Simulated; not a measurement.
# BiTe3O: the cost of one run

Program: an electronic-structure code. Level of theory: DFT PBE, scalar-relativistic, plane waves, PAW. These are calculated values, not measurements.

## 1. The system as given

Symmetry: Pm-3m, No. 221, cubic system. The conventional cell has a = 5.310 Å, b = 5.310 Å, c = 5.310 Å, α = 90.00°, β = 90.00°, γ = 90.00°. Around Bi (site symmetry m-3m) lie 12 Te at 3.76 Å. Te (site symmetry 4/mmm) has 2 O at 2.66 Å and 4 Bi at 3.76 Å and 8 Te at 3.76 Å as nearest neighbours. O (site symmetry m-3m) is surrounded by 6 Te at 2.66 Å.

Coordinates:

```cif
data_structure
_symmetry_space_group_name_H-M 'P 1'
_symmetry_Int_Tables_number 1
_cell_length_a 5.3105
_cell_length_b 5.3105
_cell_length_c 5.3105
_cell_angle_alpha 90.000
_cell_angle_beta 90.000
_cell_angle_gamma 90.000
_cell_volume 149.76
loop_
_atom_site_label
_atom_site_type_symbol
_atom_site_fract_x
_atom_site_fract_y
_atom_site_fract_z
_atom_site_occupancy
Bi1 Bi 0.00000 0.00000 0.00000 1
Te1 Te 0.00000 0.50000 0.50000 1
Te2 Te 0.50000 0.00000 0.50000 1
Te3 Te 0.50000 0.50000 0.00000 1
O1 O 0.50000 0.50000 0.50000 1
```

The cell is invented: species swapped into a database cell of Sr3PbO (Pm-3m, No. 221), with Te on the Sr sites and Bi on the Pb sites. The dimensions are guesses.

## 2. The guess as it stands, on a coarse mesh

File input.yaml:

```yaml
crystal:
  lattice:
    - [5.31049664, 0.0, 0.0]
    - [0.0, 5.31049664, 0.0]
    - [0.0, 0.0, 5.31049664]
  atoms:
    - { symbol: Bi, position: [0.0, 0.0, 0.0] }
    - { symbol: Te, position: [0.0, 0.5, 0.5] }
    - { symbol: Te, position: [0.5, 0.0, 0.5] }
    - { symbol: Te, position: [0.5, 0.5, 0.0] }
    - { symbol: O, position: [0.5, 0.5, 0.5] }
basis:
  ecutwfc: 420
kpoints:
  mp_grid: { grid: [4, 4, 4] }
hamiltonian:
  xc: pbe
scf:
  occupations: { method: gaussian, width: 0.1 }
  lower_state_search: "off"
output:
  forces: true
  stress: true
  eigenvalues: true
```

The run is started by

```console
$ dft run input.yaml --threads 1 --pin off --max-ram 2560MiB --backend cpu --events-out ev --progress --plain --runs-dir out
```

Q: Estimate wall time and peak memory on 1 thread of Arm Neoverse V2, shared host.

About 3.3 s, with a peak of 0.39 GiB.
